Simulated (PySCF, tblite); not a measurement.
# C₅H₁₅ClGeSi: geometry, infrared bands and NMR shifts

What infrared bands and NMR shifts should C₅H₁₅ClGeSi (`CC(C)(C)[SiH2][CH2][GeH2][Cl]`) show?

The runs use tblite 0.8.0 and PySCF 2.14.0, with density-fitted response routines of our own; the level of theory stands in each step. All values are computed, except where a source is named. Atoms count from 0, in the outputs and in this text.

### Step 1. The molecule as given

23 atoms, charge 0, multiplicity 1; geometry from: force field or distance geometry start.

Bonds of the start (Å): C0–C1 1.53, C1–C2 1.52, C1–C3 1.49, C1–Si4 1.84, Si4–C5 1.83, C5–Ge6 1.93, Ge6–Cl7 2.18, C0–H8 1.13, C0–H9 1.11, C0–H10 1.10, C2–H11 1.11, C2–H12 1.12, C2–H13 1.11, C3–H14 1.12, C3–H15 1.12, C3–H16 1.10, Si4–H17 1.49, Si4–H18 1.48, C5–H19 1.14, C5–H20 1.10, Ge6–H21 1.53, Ge6–H22 1.57.

### Step 2. Relaxing the molecule with GFN2-xTB

Job settings and geometry (Å):

```
{"job": {"kind": "relax", "xc": "GFN2-xTB", "basis": "xTB"}, "charge": 0, "multiplicity": 1}
C     -1.410000     1.403800     0.710300
C     -1.022000     0.123500    -0.027000
C     -2.278700    -0.732900    -0.139400
C     -0.610700     0.484100    -1.415700
Si     0.192500    -0.798300     1.001700
C      1.816100    -1.165100     0.248200
Ge     2.995000     0.329800    -0.044900
Cl     4.116000    -0.123600    -1.860000
H     -1.880300     1.082000     1.687200
H     -2.242500     1.865200     0.135200
H     -0.564400     2.087200     0.862900
H     -2.844300    -0.706800     0.820900
H     -2.883200    -0.224900    -0.931200
H     -1.977200    -1.755600    -0.434300
H     -0.688200    -0.380300    -2.121200
H     -1.412500     1.185900    -1.764600
H      0.328900     1.039800    -1.503300
H     -0.431700    -2.108500     1.348500
H      0.365200    -0.110800     2.305700
H      2.367200    -1.846000     0.976100
H      1.735500    -1.727600    -0.693400
H      2.291200     1.673300    -0.280200
H      4.033400     0.432900     1.128700
```

The run is started by

```bash
$ OMP_NUM_THREADS=1 python probes_run.py task.json out
```

The driver reads the jobs from task.json and runs them one after another.

Log:

```text
step      E/eV     max force
  0    -723.15770    2.360
  1    -723.44218    0.887
  2    -723.54710    0.641
  3    -723.60359    0.530
  4    -723.65257    0.376
  5    -723.67614    0.334
  6    -723.70276    0.348
  7    -723.72433    0.357
  8    -723.74154    0.247
  9    -723.75147    0.196
 10    -723.75775    0.188
 11    -723.76318    0.196
 12    -723.76912    0.209
 13    -723.77516    0.163
 14    -723.78083    0.159
 15    -723.78587    0.167
 16    -723.79013    0.205
 17    -723.79394    0.186
 18    -723.79774    0.163
 19    -723.80131    0.154
 20    -723.80432    0.138
 21    -723.80674    0.117
 22    -723.80899    0.141
 23    -723.81136    0.137
 24    -723.81362    0.095
 25    -723.81555    0.102
 26    -723.81727    0.095
 27    -723.81902    0.107
 28    -723.82096    0.108
 29    -723.82307    0.135
 30    -723.82503    0.144
 31    -723.82656    0.100
 32    -723.82761    0.073
 33    -723.82836    0.051
 34    -723.82908    0.069
 35    -723.82988    0.073
 36    -723.83069    0.076
 37    -723.83133    0.060
 38    -723.83178    0.041
 39    -723.83217    0.041
 40    -723.83267    0.055
 41    -723.83327    0.065
 42    -723.83382    0.057
 43    -723.83424    0.043
 44    -723.83457    0.044
 45    -723.83489    0.045
 46    -723.83525    0.042
 47    -723.83565    0.051
 48    -723.83612    0.064
 49    -723.83664    0.067
 50    -723.83713    0.054
 51    -723.83747    0.038
 52    -723.83767    0.028
 53    -723.83783    0.035
 54    -723.83802    0.044
 55    -723.83824    0.048
 56    -723.83845    0.037
 57    -723.83866    0.034
 58    -723.83890    0.039
 59    -723.83918    0.062
 60    -723.83945    0.058
 61    -723.83969    0.032
 62    -723.83990    0.036
 63    -723.84017    0.050
 64    -723.84057    0.079
 65    -723.84103    0.073
 66    -723.84139    0.037
 67    -723.84161    0.036
 68    -723.84179    0.046
 69    -723.84202    0.066
 70    -723.84233    0.063
 71    -723.84262    0.037
 72    -723.84281    0.030
 73    -723.84295    0.028
 74    -723.84313    0.040
 75    -723.84339    0.054
 76    -723.84374    0.051
 77    -723.84416    0.043
 78    -723.84463    0.047
 79    -723.84514    0.052
 80    -723.84565    0.065
 81    -723.84611    0.045
 82    -723.84650    0.035
 83    -723.84689    0.041
 84    -723.84734    0.067
 85    -723.84786    0.067
 86    -723.84838    0.046
 87    -723.84889    0.051
 88    -723.84949    0.054
 89    -723.85024    0.065
 90    -723.85106    0.073
 91    -723.85157    0.086
 92    -723.85244    0.077
 93    -723.85321    0.063
 94    -723.85446    0.078
 95    -723.85542    0.072
 96    -723.85624    0.050
 97    -723.85666    0.038
 98    -723.85706    0.048
 99    -723.85752    0.065
100    -723.85826    0.087
101    -723.85898    0.072
102    -723.85945    0.053
103    -723.85975    0.040
104    -723.86000    0.035
105    -723.86026    0.036
106    -723.86070    0.049
107    -723.86126    0.060
108    -723.86193    0.059
109    -723.86268    0.052
110    -723.86358    0.070
111    -723.86457    0.093
112    -723.86566    0.110
113    -723.86664    0.115
114    -723.86821    0.085
115    -723.87061    0.071
116    -723.87305    0.100
117    -723.87571    0.137
118    -723.87365    0.155
119    -723.87834    0.109
120    -723.87972    0.086
121    -723.88103    0.081
122    -723.88347    0.093
123    -723.88467    0.106
124    -723.88642    0.104
125    -723.88944    0.099
126    -723.89225    0.105
127    -723.89533    0.114
128    -723.89727    0.117
129    -723.89965    0.115
130    -723.90273    0.113
131    -723.90926    0.107
132    -723.91203    0.106
133    -723.91543    0.092
134    -723.91716    0.087
135    -723.91864    0.083
136    -723.91999    0.071
137    -723.92124    0.076
138    -723.92238    0.069
139    -723.92362    0.059
140    -723.92498    0.076
141    -723.92626    0.073
142    -723.92742    0.068
143    -723.92841    0.093
144    -723.92922    0.072
145    -723.92988    0.056
146    -723.93047    0.056
147    -723.93102    0.049
148    -723.93150    0.039
149    -723.93185    0.041
150    -723.93210    0.027
151    -723.93230    0.024
152    -723.93249    0.025
153    -723.93263    0.027
154    -723.93274    0.026
155    -723.93285    0.020
156    -723.93297    0.024
157    -723.93308    0.020
158    -723.93318    0.020
159    -723.93326    0.017
160    -723.93335    0.019
161    -723.93345    0.020
162    -723.93357    0.025
163    -723.93369    0.029
164    -723.93382    0.026
165    -723.93395    0.024
166    -723.93408    0.022
167    -723.93418    0.019
168    -723.93424    0.012
169    -723.93428    0.009
```

The steps of the relaxation: (not every step is listed)

```csv
step,energy from step 0 (eV),largest force (eV/Å)
0,0.0000,2.3598
1,-0.2845,0.8873
2,-0.3894,0.6408
3,-0.4459,0.5300
4,-0.4949,0.3759
5,-0.5184,0.3337
6,-0.5451,0.3478
7,-0.5666,0.3572
8,-0.5838,0.2466
23,-0.6537,0.1372
38,-0.6741,0.0410
53,-0.6801,0.0354
68,-0.6841,0.0458
83,-0.6892,0.0413
98,-0.6994,0.0484
113,-0.7089,0.1154
128,-0.7396,0.1174
143,-0.7707,0.0929
158,-0.7755,0.0200
164,-0.7761,0.0260
165,-0.7763,0.0236
166,-0.7764,0.0222
167,-0.7765,0.0188
168,-0.7765,0.0122
169,-0.7766,0.0094
```

Distances of close pairs at the start and the end, largest changes first:

```csv
bond,before (Å),after (Å),change (Å)
C1–Si4,1.839,1.917,+0.078
Si4–C5,1.827,1.902,+0.075
Ge6–Cl7,2.181,2.109,-0.072
C5–H19,1.139,1.088,-0.051
Ge6–H22,1.570,1.520,-0.050
C5–Ge6,1.926,1.974,+0.048
C0–H8,1.131,1.088,-0.043
C1–C3,1.493,1.529,+0.036
```

The final coordinates are the input of the step that follows.

### Step 3. Harmonic vibrations with GFN2-xTB

Job settings and geometry (Å):

```
{"job": {"kind": "ir", "xc": "GFN2-xTB", "basis": "xTB"}, "charge": 0, "multiplicity": 1}
C     -0.846293     1.466311     0.200997
C     -1.061711    -0.002298    -0.162705
C     -2.504556    -0.382399     0.174105
C     -0.840117    -0.176869    -1.665267
Si     0.115719    -1.138274     0.836224
C      1.932577    -1.071648     0.276508
Ge     2.865112     0.645950     0.555043
Cl     2.891340     1.738990    -1.248790
H     -0.995340     1.629933     1.266609
H     -1.550378     2.098599    -0.339968
H      0.160908     1.787770    -0.061763
H     -2.691231    -0.280874     1.240706
H     -3.204070     0.263270    -0.356166
H     -2.710194    -1.411991    -0.109058
H     -0.984285    -1.214235    -1.962186
H     -1.544723     0.436711    -2.226570
H      0.166770     0.127491    -1.944763
H     -0.310988    -2.538224     0.671559
H      0.044706    -0.775176     2.260195
H      2.471664    -1.832462     0.837455
H      2.016400    -1.341991    -0.774611
H      2.249288     1.544068     1.607164
H      4.324649     0.454333     0.935361
```

Log:

```text
mode    cm-1     km/mol
  1      29.3      0.40
  2      49.9      0.87
  3      67.8      0.54
  4     100.6      1.59
  5     128.1      0.27
  6     176.3      2.48
  7     215.4      0.31
  8     227.5      0.04
  9     260.1      1.77
 10     272.3      0.40
 11     277.3      1.82
 12     353.3      7.55
 13     367.2     30.42
 14     371.6      2.69
 15     392.4      4.47
 16     431.8     37.81
 17     460.2     22.34
 18     548.3     58.30
 19     595.4     11.76
 20     604.9     11.76
 21     616.5     17.99
 22     655.9    157.25
 23     690.1    259.09
 24     743.9    258.09
 25     767.9    256.25
 26     786.5    301.50
 27     842.6    176.47
 28     891.6     18.25
 29     965.1      0.13
 30     972.1      1.61
 31     973.9      0.69
 32    1004.3     17.44
 33    1032.5      3.88
 34    1034.0      2.86
 35    1110.3     75.73
 36    1219.5      1.84
 37    1225.4      0.33
 38    1236.5      1.83
 39    1408.1      2.72
 40    1411.7      1.22
 41    1430.3      1.04
 42    1432.1      1.43
 43    1489.8      0.76
 44    1497.7      0.02
 45    1499.3      0.02
 46    1511.9      2.40
 47    1513.7      2.60
 48    1515.0      2.25
 49    1831.5    291.25
 50    1898.4    430.95
 51    2189.2    433.82
 52    2199.2    225.15
 53    2980.6     34.00
 54    2988.4     12.74
 55    2998.3      3.46
 56    2999.9      1.67
 57    3005.9    124.71
 58    3010.3     15.47
 59    3018.9     36.11
 60    3022.3      5.72
 61    3025.8     26.13
 62    3029.3     82.85
 63    3035.5     38.07
```

The strongest bands and the atoms that carry them (share of the mass-weighted mode):

```
cm⁻¹  km/mol                                  atoms
 690   259.1  H21 25 %, H22 22 %, H17 22 %, C5 11 %
 744   258.1            H17 27 %, C5 25 %, H18 20 %
 768   256.2                     H17 47 %, H18 47 %
 786   301.5                      C5 34 %, Si4 30 %
1832   291.2                     H22 78 %, H21 22 %
1898   430.9                     H21 77 %, H22 21 %
2189   433.8                     H17 86 %, H18 11 %
2199   225.2                     H18 86 %, H17 11 %
```

### Step 4. Shielding tensors: PBE0/pcSseg-1

Settings changed since step 3:

```diff
@@ -1,2 +1,2 @@
-{"job": {"kind": "ir", "xc": "GFN2-xTB", "basis": "xTB"}, "charge": 0, "multiplicity": 1}
+{"job": {"kind": "nmr", "xc": "PBE0", "basis": "pcSseg-1"}, "charge": 0, "multiplicity": 1}
 C     -0.846293     1.466311     0.200997
```

Method: GIAO PBE0/pcSseg-1 NMR shielding, non-relativistic, gas phase.

Log:

```text
coarse grid: 83128 points
cycle   1  E = -3025.1356280328  dE = -1.894e-01  |g| = 1.004e+00  |ddm| = 4.189e+00
cycle   2  E = -3025.0820306432  dE =  5.360e-02  |g| = 1.098e+00  |ddm| = 1.344e+00
cycle   3  E = -3025.2497123544  dE = -1.677e-01  |g| = 8.839e-02  |ddm| = 8.433e-01
cycle   4  E = -3025.2511247027  dE = -1.412e-03  |g| = 3.426e-02  |ddm| = 1.149e-01
cycle   5  E = -3025.2514044827  dE = -2.798e-04  |g| = 5.788e-03  |ddm| = 3.486e-02
cycle   6  E = -3025.2514117266  dE = -7.244e-06  |g| = 1.599e-03  |ddm| = 7.206e-03
final grid: 173336 points
cycle   7  E = -3025.2514876401  dE = -2.447e-10  |g| = 1.864e-03  |ddm| = 5.018e-03
cycle   8  E = -3025.2514871661  dE =  4.740e-07  |g| = 2.461e-03  |ddm| = 4.467e-03
cycle   9  E = -3025.2514885230  dE = -1.357e-06  |g| = 1.872e-04  |ddm| = 2.393e-03
cycle  10  E = -3025.2514885301  dE = -7.076e-09  |g| = 2.427e-05  |ddm| = 1.931e-04
cycle  11  E = -3025.2514885302  dE = -1.446e-10  |g| = 6.494e-06  |ddm| = 2.742e-05
converged SCF energy = -3025.2514885302

GIAO shielding tensors (ppm)
atom      isotropic    diamagn.    paramagn.     s11        s22        s33       span
  0 C      156.843     250.442     -93.599    142.060    145.380    183.090     41.030
  1 C      165.771     248.136     -82.365    162.433    165.058    169.822      7.389
  2 C      156.551     247.764     -91.213    137.722    144.607    187.325     49.603
  3 C      158.320     249.951     -91.630    144.206    146.961    183.794     39.588
  4 Si     371.039     882.114    -511.075    329.207    358.632    425.277     96.070
  5 C      188.403     257.455     -69.052    168.330    190.838    206.041     37.710
  6 Ge    1355.412    2754.540   -1399.128   1225.632   1352.959   1487.646    262.014
  7 Cl    1017.633    1149.198    -131.564    970.156    992.032   1090.712    120.556
  8 H       30.545      32.761      -2.216     27.173     27.958     36.505      9.332
  9 H       30.795      32.598      -1.802     27.064     28.464     36.858      9.793
 10 H       30.076      33.534      -3.458     23.602     29.112     37.515     13.913
 11 H       30.564      30.833      -0.269     26.144     28.263     37.285     11.141
 12 H       30.838      30.909      -0.071     27.028     28.149     37.336     10.309
 13 H       30.607      30.882      -0.275     26.152     28.162     37.508     11.356
 14 H       30.648      32.384      -1.736     27.068     27.678     37.199     10.131
 15 H       30.813      32.314      -1.501     27.262     28.166     37.010      9.748
 16 H       30.282      33.312      -3.030     24.643     30.244     35.961     11.318
 17 H       27.431      31.377      -3.946     22.950     26.451     32.891      9.941
 18 H       27.655      31.521      -3.866     24.044     26.473     32.447      8.403
 19 H       31.507      29.890       1.616     24.771     28.870     40.879     16.108
 20 H       31.297      32.595      -1.297     27.690     28.973     37.229      9.539
 21 H       26.367      28.770      -2.402     20.588     21.840     36.675     16.087
 22 H       26.238      26.894      -0.656     18.583     21.297     38.834     20.251
```

It took 42 s on 1 thread of AMD EPYC 9R45, shared host; peak memory 1.1 GiB.

The references, computed at this level on geometries of the same kind, shield at (ppm): 1H TMS 31.72, 13C TMS 186.9, 29Si TMS 349.2, 73Ge GeMe4 1331, 35Cl HCl 950. Their shielding less the atom's gives the shift. The references are single molecules in the gas phase. Atoms listed in one row are averaged.

```
                           atoms                                 environment  σ (ppm)  δ (ppm)
                      C0, C2, C3                               methyl carbon    157.2     29.7
                              C1   fully substituted sp3 carbon bonded to Si    165.8     21.2
                              C5                 sp3 CH2 bonded to Ge and Si    188.4     -1.5
                        H21, H22     hydrogen on a germanium bonded to C, Cl    26.30     5.41
                        H17, H18         hydrogen on a silicon bonded to 2 C    27.54     4.17
H8, H9, H10, H11, H12 and 4 more                 hydrogen on a methyl carbon    30.57     1.14
                        H19, H20  hydrogen on an sp3 CH2 bonded to Ge and Si    31.40     0.31
                             Si4                  silicon bonded to 2 C, 2 H    371.0    -21.9
                             Ge6              germanium bonded to C, Cl, 2 H     1355      -24
                             Cl7                       chlorine bonded to Ge     1018      -68
```

The run also stored atomic charges by several schemes (e):

```csv
atoms,Mulliken,IAO,Hirshfeld,ESP fit
"C0, C2, C3",-0.18,-0.41,-0.12,-0.49
C1,-0.77,-0.20,-0.05,0.46
Si4,0.71,0.74,0.33,0.38
C5,-0.81,-0.79,-0.24,-0.34
Ge6,0.43,0.69,0.36,0.29
Cl7,-0.33,-0.32,-0.15,-0.21
```

Mayer bond orders: C0–C1 1.01, C1–C2 1.02, C1–C3 1.01, C1–Si4 0.86, Si4–C5 0.87, C5–Ge6 0.97, Ge6–Cl7 0.95.

Orbitals, density, ELF and potential are computed afterwards from the orbital file.

Frontier orbitals at PBE0/pcSseg-1, with the share of their density that lies nearest to each atom:

```csv
orbital,energy (eV),lies on
HOMO,-7.95,"C1 33 %; Si4 17 %; H9, H12, H15 about 6 % each"
LUMO,0.27,"Ge6 28 %; Cl7 24 %; H21, H22 about 15 % each"
```

ELF in a plane through or near 10 of the atoms.

Ten even steps from ' ' (0.00) to '@' (1.00):
```
                                                        
                                                        
                          --++==..                      
                        ..@@@@@@##                      
              ..####    --@@@@@@@@                      
              ##@@@@++..--@@@@@@%%  ..++--              
              ++@@@@##**::  --##::  @@@@@@==            
        ::..  ..**##++@@..##====::::@@@@@@==            
      ++@@%%--::++##**@@==::::%%++++##@@**..            
    ..@@@@@@%%::..==##++--++@@**==@@::==##**..          
    ::@@@@@@**====----    ..++--::##**@@@@@@++          
      %%@@@@==::**::::  ..==++@@%%..::@@@@@@==          
      --++--::....::..  ##@@%%--**--  ::%%##            
              ..::::    @@@@@@##@@@@==                  
            ..::----..  ++@@++**@@@@%%                  
            ..::--::..    ..  ::%%@@==                  
                                                        
                                                        
                                                        
                                                        
```
The map spans 14.1 Å across and 10.4 Å up, centred on the molecule. Atoms in the plane (x, y in Å): C1 (1.1, 0.0), C2 (2.5, 0.4), Si4 (-0.2, 1.3), Ge6 (-2.9, -0.5), H9 (1.5, -2.1), H10 (-0.2, -1.7), H12 (3.2, -0.4), H13 (2.8, 1.3), H17 (0.3, 2.6), H22 (-4.4, -0.2).

On the surface of density 0.002 e/bohr³ the electrostatic potential runs from -0.64 V near Cl7 to 1.11 V near H21.

### Step 5. Summary of results

| quantity | value |
| --- | --- |
| strongest single infrared mode (GFN2-xTB) | 2189 cm⁻¹, 434 km/mol |
| zero-point energy (GFN2-xTB) | 112.4 kcal/mol |
| 13C shifts against TMS (PBE0/pcSseg-1, means over atoms taken as alike) | 29.7, 21.2, -1.5 ppm |
| 1H shifts against TMS (PBE0/pcSseg-1, means over atoms taken as alike) | 5.41, 4.17, 1.14, 0.31 ppm |
| 29Si shifts against TMS (PBE0/pcSseg-1) | -21.9 ppm |
| 73Ge shifts against GeMe4 (PBE0/pcSseg-1) | -24 ppm |
| 35Cl shifts against HCl (PBE0/pcSseg-1) | -68 ppm |
| surface potential, least and greatest | -0.64 V and 1.11 V |

What this shows: Relaxing lowered the energy by 0.777 eV in 169 steps; the close pair that moved most is C1–Si4, from 1.839 to 1.917 Å. No mode is imaginary among the 63: a minimum at this level. The strongest single mode, at 2189 cm⁻¹, moves mainly H17. GFN2-xTB is a fitted tight-binding method: band positions and strengths are rough. Its intensities can rank the bands wrongly. At PBE0/pcSseg-1: Shielding is most anisotropic at Ge6 (span 262 ppm, paramagnetic term -1399 ppm). Spin-orbit coupling is left out, which matters for shieldings and couplings at and beside the heavy atoms.
